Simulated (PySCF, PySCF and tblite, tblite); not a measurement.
# C6H12O: a scan of pseudorotation

How do energy and shieldings of C6H12O (`COC1CCCC1`) change along pseudorotation?

Computed with tblite 0.8.0 (tight binding) and PySCF 2.14.0 (DFT, with response routines of our own); each step states its level. Atoms count from 0 throughout.

## 1. The molecule as given

19 atoms, charge 0, multiplicity 1; geometry from: force field or distance geometry start.

Bonds of the start (Å): C0–H7 1.10, C0–H8 1.09, C0–H9 1.10, C0–O1 1.41, C2–C3 1.51, C2–C6 1.52, C2–H10 1.10, C3–C4 1.52, C3–H11 1.11, C3–H12 1.10, C4–C5 1.54, C4–H13 1.09, C4–H14 1.10, C5–C6 1.51, C5–H15 1.09, C5–H16 1.10, C6–H17 1.09, C6–H18 1.10, O1–C2 1.43.

## 2. GFN2-xTB relaxation, start minimum

The job: settings as JSON, then the geometry in Å.

```
{"job": {"xc": "GFN2-xTB", "basis": "xTB", "kind": "relax"}, "charge": 0, "multiplicity": 1}
C     -2.714900    -0.329000    -0.055500
O     -1.519600    -0.783700    -0.651600
C     -0.404800     0.070000    -0.389200
C      0.093900     0.007300     1.035300
C      1.558100     0.420900     0.974300
C      1.961000     0.292200    -0.503600
C      0.798000    -0.392800    -1.191600
H     -2.642700    -0.314800     1.040700
H     -2.968400     0.670400    -0.421600
H     -3.530300    -1.012800    -0.335600
H     -0.665900     1.104000    -0.673700
H      0.007500    -1.026600     1.432600
H     -0.484600     0.644400     1.728400
H      2.182900    -0.210400     1.608800
H      1.683100     1.466200     1.305500
H      2.117200     1.291200    -0.917800
H      2.899700    -0.263200    -0.619200
H      0.720500    -0.140300    -2.248100
H      0.899700    -1.483700    -1.125500
```

Command:

```
$ OMP_NUM_THREADS=1 python ens_run.py task.json out
```

One launch serves the whole session.

Log:

```text
step      E/eV     max force
  0    -626.79729    1.429
  1    -626.83870    0.252
  2    -626.84300    0.205
  3    -626.84775    0.133
  4    -626.84959    0.099
  5    -626.85112    0.083
  6    -626.85165    0.073
  7    -626.85208    0.071
  8    -626.85245    0.049
  9    -626.85274    0.033
 10    -626.85294    0.037
 11    -626.85314    0.038
 12    -626.85341    0.041
 13    -626.85375    0.046
 14    -626.85403    0.035
 15    -626.85424    0.033
 16    -626.85444    0.034
 17    -626.85466    0.038
 18    -626.85487    0.035
 19    -626.85501    0.025
 20    -626.85512    0.023
 21    -626.85523    0.025
 22    -626.85534    0.024
 23    -626.85545    0.022
 24    -626.85554    0.021
 25    -626.85560    0.019
 26    -626.85565    0.017
 27    -626.85569    0.015
 28    -626.85573    0.014
 29    -626.85577    0.015
 30    -626.85581    0.019
 31    -626.85586    0.017
 32    -626.85590    0.017
 33    -626.85594    0.015
 34    -626.85596    0.013
 35    -626.85598    0.012
 36    -626.85600    0.012
 37    -626.85604    0.014
 38    -626.85608    0.016
 39    -626.85612    0.016
 40    -626.85614    0.010
 41    -626.85615    0.007
 42    -626.85615    0.006
 43    -626.85616    0.006
 44    -626.85617    0.007
 45    -626.85617    0.008
 46    -626.85618    0.007
 47    -626.85619    0.008
 48    -626.85620    0.008
 49    -626.85621    0.007
 50    -626.85622    0.008
 51    -626.85624    0.011
 52    -626.85625    0.013
 53    -626.85628    0.013
 54    -626.85631    0.015
 55    -626.85635    0.020
 56    -626.85643    0.027
 57    -626.85654    0.036
 58    -626.85671    0.037
 59    -626.85694    0.043
 60    -626.85726    0.047
 61    -626.85764    0.052
 62    -626.85808    0.056
 63    -626.85829    0.072
 64    -626.85864    0.085
 65    -626.85912    0.048
 66    -626.85945    0.031
 67    -626.85969    0.038
 68    -626.85986    0.033
 69    -626.85999    0.024
 70    -626.86009    0.027
 71    -626.86018    0.024
 72    -626.86026    0.023
 73    -626.86035    0.018
 74    -626.86045    0.017
 75    -626.86049    0.017
 76    -626.86057    0.017
 77    -626.86064    0.020
 78    -626.86075    0.026
 79    -626.86091    0.032
 80    -626.86114    0.040
 81    -626.86147    0.044
 82    -626.86190    0.046
 83    -626.86230    0.063
 84    -626.86287    0.084
 85    -626.86354    0.060
 86    -626.86510    0.065
 87    -626.86597    0.075
 88    -626.86707    0.096
 89    -626.86848    0.117
 90    -626.86833    0.147
 91    -626.87055    0.082
 92    -626.87080    0.071
 93    -626.87128    0.043
 94    -626.87166    0.053
 95    -626.87200    0.054
 96    -626.87237    0.049
 97    -626.87258    0.034
 98    -626.87283    0.042
 99    -626.87314    0.042
100    -626.87343    0.043
101    -626.87367    0.035
102    -626.87384    0.041
103    -626.87403    0.029
104    -626.87420    0.024
105    -626.87437    0.021
106    -626.87447    0.023
107    -626.87457    0.022
108    -626.87465    0.020
109    -626.87474    0.025
110    -626.87483    0.025
111    -626.87492    0.024
112    -626.87500    0.021
113    -626.87507    0.022
114    -626.87515    0.026
115    -626.87524    0.026
116    -626.87535    0.033
117    -626.87551    0.039
118    -626.87575    0.044
119    -626.87611    0.041
120    -626.87663    0.042
121    -626.87701    0.043
122    -626.87746    0.044
123    -626.87790    0.055
124    -626.87851    0.067
125    -626.87901    0.078
126    -626.87982    0.059
127    -626.88030    0.038
128    -626.88068    0.050
129    -626.88107    0.062
130    -626.88149    0.054
131    -626.88184    0.038
132    -626.88199    0.064
133    -626.88227    0.043
134    -626.88242    0.027
135    -626.88267    0.025
136    -626.88283    0.027
137    -626.88298    0.035
138    -626.88310    0.026
139    -626.88319    0.029
140    -626.88330    0.034
141    -626.88341    0.029
142    -626.88349    0.020
143    -626.88354    0.015
144    -626.88357    0.017
145    -626.88360    0.014
146    -626.88364    0.013
147    -626.88366    0.009
148    -626.88367    0.010
149    -626.88369    0.009
150    -626.88371    0.008
151    -626.88372    0.005
152    -626.88372    0.003
153    -626.88372    0.003
```

Gain 0.086 eV; displacement 0.64 Å root mean square.

## 3. Relaxed scan, pseudorotation

The job: settings as JSON, then the geometry in Å.

```
{"job": {"xc": "GFN2-xTB", "basis": "xTB", "coordinate": [["phase", [2, 3, 4, 5, 6], 1]], "kind": "drive"}, "charge": 0, "multiplicity": 1}
C     -2.622013    -0.663544     0.000129
O     -1.310290    -0.926502    -0.418452
C     -0.451841     0.198934    -0.404487
C      0.092176     0.536836     1.002899
C      1.538929     0.045991     1.003646
C      1.991810     0.298422    -0.430520
C      0.784966    -0.142350    -1.255175
H     -2.664865    -0.326899     1.042961
H     -3.093885     0.100954    -0.631386
H     -3.169823    -1.599181    -0.095958
H     -0.997392     1.061107    -0.818718
H     -0.502395     0.055549     1.777918
H      0.059483     1.615281     1.162773
H      1.566870    -1.023654     1.213496
H      2.152559     0.563029     1.740225
H      2.180633     1.363379    -0.578253
H      2.894141    -0.251725    -0.692155
H      0.749506     0.327607    -2.236045
H      0.791627    -1.223983    -1.390359
```

Log:

```text
point  coordinate     E/eV
  0    180.000     -626.88353
  1    197.900     -626.87986
  2    215.900     -626.87229
  3    233.900     -626.86392
  4    252.000     -626.85722
  5    270.000     -626.85446
  6    288.000     -626.85763
  7    306.100     -626.86654
  8    324.100     -626.87744
  9    342.100     -626.88732
 10    360.000     -626.88980
 11    377.900     -626.88000
 12    395.800     -626.86146
 13    413.900     -626.84183
 14    431.900     -626.82764
 15    450.000     -626.82290
 16    468.100     -626.82938
 17    486.100     -626.84556
 18    504.100     -626.86516
 19    522.100     -626.87902
```

The highest point is number 15, 1.4 kcal/mol above the first.

## 4. Shieldings, coordinate held at 0: PBE0/pcSseg-1

The job: settings as JSON, then the geometry in Å.

```
{"job": {"kind": "nmr", "xc": "PBE0", "basis": "pcSseg-1", "every": 2, "pop": false}, "charge": 0, "multiplicity": 1}
C     -2.587576    -0.719022     0.002849
O     -1.324573    -0.839602    -0.593749
C     -0.474116     0.270160    -0.378383
C      0.091620     0.327242     1.059213
C      1.593124     0.551734     0.893552
C      1.916714    -0.221510    -0.380325
C      0.749786     0.128494    -1.301581
H     -2.523448    -0.677916     1.096584
H     -3.106782     0.181415    -0.351323
H     -3.155090    -1.600329    -0.290682
H     -1.035243     1.189343    -0.611441
H     -0.083136    -0.641629     1.529787
H     -0.382230     1.099792     1.663462
H      2.161721     0.204899     1.755256
H      1.799471     1.613474     0.747712
H      2.880315     0.050389    -0.808222
H      1.916055    -1.291308    -0.170094
H      0.941723     1.071659    -1.813045
H      0.557930    -0.641747    -2.045569
```

Log:

```text
coarse grid: 15048 points
cycle   1  E = -310.5357173859  dE =  8.065e-01  |g| = 5.983e-01  |ddm| = 3.687e+00
cycle   2  E = -310.4746585836  dE =  6.106e-02  |g| = 8.366e-01  |ddm| = 1.282e+00
cycle   3  E = -310.6110421522  dE = -1.364e-01  |g| = 8.107e-02  |ddm| = 8.188e-01
cycle   4  E = -310.6120078363  dE = -9.657e-04  |g| = 3.788e-02  |ddm| = 7.635e-02
cycle   5  E = -310.6123210906  dE = -3.133e-04  |g| = 6.167e-03  |ddm| = 3.316e-02
cycle   6  E = -310.6123284442  dE = -7.354e-06  |g| = 1.893e-03  |ddm| = 6.667e-03
final grid: 142920 points
cycle   7  E = -310.6665834382  dE = -3.951e-05  |g| = 1.257e-02  |ddm| = 3.251e-02
cycle   8  E = -310.6665522708  dE =  3.117e-05  |g| = 1.791e-02  |ddm| = 2.148e-02
cycle   9  E = -310.6666169764  dE = -6.471e-05  |g| = 1.304e-03  |ddm| = 1.271e-02
cycle  10  E = -310.6666173344  dE = -3.579e-07  |g| = 2.532e-04  |ddm| = 1.395e-03
cycle  11  E = -310.6666173461  dE = -1.172e-08  |g| = 7.054e-05  |ddm| = 2.630e-04
cycle  12  E = -310.6666173470  dE = -9.674e-10  |g| = 2.353e-05  |ddm| = 6.849e-05
converged SCF energy = -310.6666173470

GIAO shielding tensors (ppm)
atom      isotropic    diamagn.    paramagn.     s11        s22        s33       span
  0 C      128.083     243.941    -115.858     94.506    106.854    182.888     88.383
  1 O      277.609     397.618    -120.009    232.321    262.963    337.543    105.222
  2 C      100.945     246.562    -145.617     70.388     90.476    141.971     71.583
  3 C      150.191     249.447     -99.256    131.889    149.450    169.236     37.347
  4 C      155.757     248.156     -92.400    129.119    164.496    173.655     44.536
  5 C      158.018     248.034     -90.016    137.280    164.642    172.132     34.852
  6 C      148.127     247.030     -98.904    118.893    155.727    169.761     50.868
  7 H       28.378      29.760      -1.382     24.092     26.748     34.295     10.204
  8 H       28.673      28.927      -0.254     24.928     26.206     34.887      9.959
  9 H       28.025      28.215      -0.190     23.830     25.496     34.750     10.919
 10 H       27.961      32.902      -4.941     25.571     27.341     30.972      5.401
 11 H       30.304      32.075      -1.771     25.370     30.076     35.467     10.097
 12 H       29.607      31.508      -1.901     24.873     28.655     35.292     10.419
 13 H       29.815      29.591       0.224     25.022     27.057     37.366     12.344
 14 H       30.419      30.686      -0.267     25.844     28.074     37.341     11.497
 15 H       30.124      29.364       0.760     25.406     27.256     37.710     12.304
 16 H       30.144      30.747      -0.603     26.194     27.790     36.448     10.254
 17 H       29.902      30.752      -0.850     24.933     28.408     36.364     11.431
 18 H       29.800      30.507      -0.707     25.413     28.507     35.480     10.067
```

It took 27 s on 1 thread of INTEL XEON PLATINUM 8581C at 2.10GHz, shared host; peak memory 0.82 GiB.

This run: HOMO -7.11 eV, LUMO 1.40 eV; dipole 1.18 D.

The fields below are evaluated on a grid from the run's orbitals.

Frontier orbitals at PBE0/pcSseg-1, with the share of their density that lies nearest to each atom:

```
orbital  energy (eV)                             lies on
   HOMO        -7.11             O1 59 %; C3 8 %; H7 7 %
   LUMO         1.40  4 H atoms about 14 % each; H15 9 %
```

ELF in a plane through or near 7 of the atoms.

Values, 10 rows by 14 columns:
```
0.00 0.00 0.00 0.00 0.00 0.00 0.00 0.00 0.00 0.00 0.00 0.00 0.00 0.00
0.00 0.00 0.00 0.00 0.00 0.00 0.00 0.00 0.00 0.00 0.00 0.00 0.00 0.00
0.00 0.00 0.00 0.05 0.78 0.27 0.03 0.08 0.02 0.00 0.02 0.00 0.00 0.00
0.00 0.00 0.00 0.32 0.98 0.85 0.48 0.75 0.09 0.75 0.99 0.19 0.00 0.00
0.00 0.00 0.00 0.03 0.49 0.19 0.76 0.63 0.04 0.85 0.97 0.11 0.00 0.00
0.00 0.00 0.06 0.82 0.74 0.39 0.14 0.44 0.76 0.82 0.32 0.61 0.05 0.00
0.00 0.00 0.16 1.00 0.94 0.80 0.36 0.21 0.81 0.73 0.18 0.38 0.02 0.00
0.00 0.00 0.00 0.11 0.04 0.18 0.99 0.82 0.07 0.16 0.00 0.00 0.00 0.00
0.00 0.00 0.00 0.00 0.00 0.03 0.57 0.26 0.00 0.00 0.00 0.00 0.00 0.00
0.00 0.00 0.00 0.00 0.00 0.00 0.00 0.00 0.00 0.00 0.00 0.00 0.00 0.00
```
The map spans 12.0 Å across and 9.5 Å up, centred on the molecule. Atoms in the plane (x, y in Å): C0 (2.7, 0.0), O1 (1.5, -0.7), C5 (-1.8, -0.5), H7 (2.6, 1.0), H13 (-2.2, 1.7), H15 (-2.8, -0.9), H18 (-0.4, -2.1).

log10 of the density (e/Å³) in the same plane.

Ten even steps from ' ' (-4.0) to '@' (1.1):
```
                                                        
                                                        
                ................                        
            ..::::::::::::::::::::..                    
          ..::====++============--::::::::....          
        ..::--++******++++****++==----====--::..        
        ..--==**##%%##########**++==++****++--::..      
        ..--==**##%%%%####%%%%##++++**####**==--..      
        ..--==++##%%%%%%##%%##**++++##%%##**++--::..    
      ..::--==**##%%%%##**############%%%%##**==--..    
      ..--==++**##%%%%##**######%%%%%%@@@@##**++--::    
      ..--++**%%%%%%%%%%########@@@@%%######**==--..    
      ..--==**########%%%%##**##%%%%##**++++++==::..    
      ..::==++++******##%%%%**++******++====----..      
        ..::----====++**####**========--::::::..        
          ....::::--==++****++==--::::....              
                ..::----====--::..                      
                  ....::::::::..                        
                                                        
                                                        
```
The map spans 12.0 Å across and 9.5 Å up, centred on the molecule. Atoms in the plane (x, y in Å): C0 (2.7, 0.0), O1 (1.5, -0.7), C5 (-1.8, -0.5), H7 (2.6, 1.0), H13 (-2.2, 1.7), H15 (-2.8, -0.9), H18 (-0.4, -2.1).

On the surface of density 0.002 e/bohr³ the electrostatic potential runs from -1.51 V near O1 to 0.57 V near H9.

## 5. Shieldings, coordinate held at 71.9: PBE0/pcSseg-1

The job: settings as JSON, then the geometry in Å.

```
{"job": {"kind": "nmr", "xc": "PBE0", "basis": "pcSseg-1", "every": 2, "pop": false}, "charge": 0, "multiplicity": 1}
C     -2.379470    -0.990236     0.113849
O     -1.085845    -0.919331    -0.418057
C     -0.521119     0.378393    -0.411987
C      0.065873     0.776947     0.950710
C      1.486398     0.190120     0.978449
C      1.799784    -0.251222    -0.461415
C      0.702898     0.367418    -1.326876
H     -2.408967    -0.712266     1.174237
H     -3.071259    -0.336542    -0.434683
H     -2.701089    -2.024695     0.007811
H     -1.281891     1.099990    -0.749656
H     -0.543321     0.401613     1.771370
H      0.092501     1.864381     1.020080
H      1.542314    -0.658756     1.657815
H      2.200052     0.937952     1.324097
H      2.792326     0.063979    -0.779200
H      1.742910    -1.336332    -0.538188
H      0.953507     1.392972    -1.600106
H      0.513333    -0.207711    -2.230554
```

Log:

```text
coarse grid: 15048 points
cycle   1  E = -310.5347576927  dE =  8.035e-01  |g| = 6.017e-01  |ddm| = 3.681e+00
cycle   2  E = -310.4666418143  dE =  6.812e-02  |g| = 8.569e-01  |ddm| = 1.334e+00
cycle   3  E = -310.6111363469  dE = -1.445e-01  |g| = 8.035e-02  |ddm| = 8.709e-01
cycle   4  E = -310.6120866433  dE = -9.503e-04  |g| = 3.707e-02  |ddm| = 7.716e-02
cycle   5  E = -310.6123842856  dE = -2.976e-04  |g| = 6.482e-03  |ddm| = 3.323e-02
cycle   6  E = -310.6123923388  dE = -8.053e-06  |g| = 1.930e-03  |ddm| = 6.831e-03
final grid: 142920 points
cycle   7  E = -310.6667183787  dE = -4.315e-05  |g| = 1.295e-02  |ddm| = 3.499e-02
cycle   8  E = -310.6666876843  dE =  3.069e-05  |g| = 1.809e-02  |ddm| = 2.271e-02
cycle   9  E = -310.6667544184  dE = -6.673e-05  |g| = 1.286e-03  |ddm| = 1.324e-02
cycle  10  E = -310.6667547601  dE = -3.416e-07  |g| = 2.908e-04  |ddm| = 1.418e-03
cycle  11  E = -310.6667547756  dE = -1.557e-08  |g| = 7.568e-05  |ddm| = 3.072e-04
cycle  12  E = -310.6667547767  dE = -1.086e-09  |g| = 2.570e-05  |ddm| = 7.450e-05
cycle  13  E = -310.6667547769  dE = -1.523e-10  |g| = 2.235e-06  |ddm| = 1.980e-05
converged SCF energy = -310.6667547769

GIAO shielding tensors (ppm)
atom      isotropic    diamagn.    paramagn.     s11        s22        s33       span
  0 C      128.599     243.429    -114.829     93.816    108.370    183.612     89.796
  1 O      294.099     398.705    -104.606    266.890    274.728    340.679     73.788
  2 C       98.777     245.888    -147.110     81.638     85.321    129.374     47.736
  3 C      156.817     248.345     -91.527    133.554    160.497    176.400     42.846
  4 C      162.413     246.839     -84.425    131.111    176.002    180.126     49.015
  5 C      160.616     246.788     -86.172    130.299    173.438    178.113     47.813
  6 C      148.397     247.382     -98.986    125.286    148.961    170.943     45.657
  7 H       28.301      29.909      -1.608     23.719     26.718     34.465     10.747
  8 H       28.697      28.830      -0.133     24.590     26.194     35.307     10.717
  9 H       27.979      28.472      -0.493     23.755     25.355     34.827     11.071
 10 H       28.071      32.767      -4.696     24.953     27.479     31.782      6.830
 11 H       29.618      31.668      -2.050     24.587     29.000     35.266     10.679
 12 H       30.478      31.563      -1.085     25.173     28.381     37.881     12.708
 13 H       29.862      30.127      -0.265     25.051     27.608     36.927     11.877
 14 H       30.041      29.653       0.389     24.487     28.184     37.454     12.968
 15 H       30.040      29.310       0.731     24.982     27.724     37.415     12.433
 16 H       29.738      30.410      -0.672     25.482     27.325     36.407     10.925
 17 H       30.309      30.946      -0.637     25.648     28.034     37.245     11.597
 18 H       29.843      30.591      -0.748     25.691     27.635     36.202     10.511
```

Run time: 22 s. Hardware: 1 thread of INTEL XEON PLATINUM 8581C at 2.10GHz, shared host; peak memory 0.84 GiB.

This run: HOMO -7.17 eV, LUMO 1.31 eV; dipole 1.18 D.

## 6. Shieldings, coordinate held at 144.1: PBE0/pcSseg-1

The job: settings as JSON, then the geometry in Å.

```
{"job": {"kind": "nmr", "xc": "PBE0", "basis": "pcSseg-1", "every": 2, "pop": false}, "charge": 0, "multiplicity": 1}
C     -2.475028    -0.847250     0.194681
O     -1.187038    -0.916546    -0.352597
C     -0.501869     0.321997    -0.415750
C      0.112787     0.732699     0.930345
C      1.423744    -0.044706     0.960352
C      1.957476     0.114858    -0.462876
C      0.705066     0.134913    -1.353363
H     -2.463577    -0.564610     1.254329
H     -3.098658    -0.126514    -0.351445
H     -2.904621    -1.843025     0.098160
H     -1.197372     1.090543    -0.788548
H     -0.537137     0.494255     1.770852
H      0.302724     1.807085     0.929841
H      1.210065    -1.095390     1.159494
H      2.117727     0.323079     1.714776
H      2.494914     1.060794    -0.551244
H      2.640156    -0.687457    -0.736261
H      0.751680     0.931341    -2.093785
H      0.574700    -0.813042    -1.873443
```

Log:

```text
coarse grid: 15048 points
cycle   1  E = -310.5357962874  dE =  8.054e-01  |g| = 6.001e-01  |ddm| = 3.681e+00
cycle   2  E = -310.4692553153  dE =  6.654e-02  |g| = 8.522e-01  |ddm| = 1.325e+00
cycle   3  E = -310.6117433785  dE = -1.425e-01  |g| = 8.201e-02  |ddm| = 8.608e-01
cycle   4  E = -310.6127338733  dE = -9.905e-04  |g| = 3.801e-02  |ddm| = 7.939e-02
cycle   5  E = -310.6130481089  dE = -3.142e-04  |g| = 6.318e-03  |ddm| = 3.369e-02
cycle   6  E = -310.6130557025  dE = -7.594e-06  |g| = 1.953e-03  |ddm| = 6.663e-03
final grid: 142920 points
cycle   7  E = -310.6673844445  dE = -4.025e-05  |g| = 1.280e-02  |ddm| = 3.254e-02
cycle   8  E = -310.6673531930  dE =  3.125e-05  |g| = 1.809e-02  |ddm| = 2.199e-02
cycle   9  E = -310.6674192060  dE = -6.601e-05  |g| = 1.321e-03  |ddm| = 1.298e-02
cycle  10  E = -310.6674195695  dE = -3.635e-07  |g| = 2.830e-04  |ddm| = 1.457e-03
cycle  11  E = -310.6674195844  dE = -1.485e-08  |g| = 7.335e-05  |ddm| = 3.003e-04
cycle  12  E = -310.6674195854  dE = -1.029e-09  |g| = 2.504e-05  |ddm| = 7.020e-05
cycle  13  E = -310.6674195856  dE = -1.431e-10  |g| = 2.214e-06  |ddm| = 1.959e-05
converged SCF energy = -310.6674195856

GIAO shielding tensors (ppm)
atom      isotropic    diamagn.    paramagn.     s11        s22        s33       span
  0 C      127.852     243.521    -115.669     93.512    106.342    183.701     90.189
  1 O      290.757     398.024    -107.266    246.778    301.478    324.015     77.236
  2 C       99.860     246.384    -146.524     78.058     86.760    134.762     56.704
  3 C      154.221     248.619     -94.399    139.177    156.251    167.233     28.057
  4 C      158.875     247.505     -88.630    133.448    169.853    173.324     39.876
  5 C      159.599     248.018     -88.419    133.857    169.173    175.768     41.911
  6 C      150.175     247.212     -97.037    122.012    152.048    176.465     54.453
  7 H       28.266      29.864      -1.598     23.662     26.699     34.436     10.775
  8 H       28.677      28.860      -0.183     24.632     26.202     35.197     10.565
  9 H       27.969      28.333      -0.364     23.801     25.275     34.832     11.031
 10 H       28.030      32.814      -4.783     25.110     27.254     31.726      6.616
 11 H       29.657      31.883      -2.226     24.775     28.714     35.482     10.707
 12 H       30.848      31.935      -1.087     26.194     28.259     38.090     11.895
 13 H       30.076      30.984      -0.908     25.774     28.076     36.376     10.602
 14 H       30.139      29.830       0.309     25.109     27.497     37.810     12.700
 15 H       30.397      30.007       0.390     25.090     28.248     37.854     12.764
 16 H       29.857      29.375       0.483     25.177     27.156     37.238     12.061
 17 H       29.623      30.341      -0.718     24.561     28.161     36.147     11.587
 18 H       29.924      30.651      -0.727     25.065     29.099     35.610     10.545
```

Run time: 22 s. Hardware: 1 thread of INTEL XEON PLATINUM 8581C at 2.10GHz, shared host; peak memory 0.84 GiB.

This run: HOMO -7.19 eV, LUMO 1.37 eV; dipole 1.17 D.

(Continued in part 2 of 4.)

Hardware for the timed runs behind this: one thread of Intel Xeon Platinum 8581C. The machines were shared with other jobs.
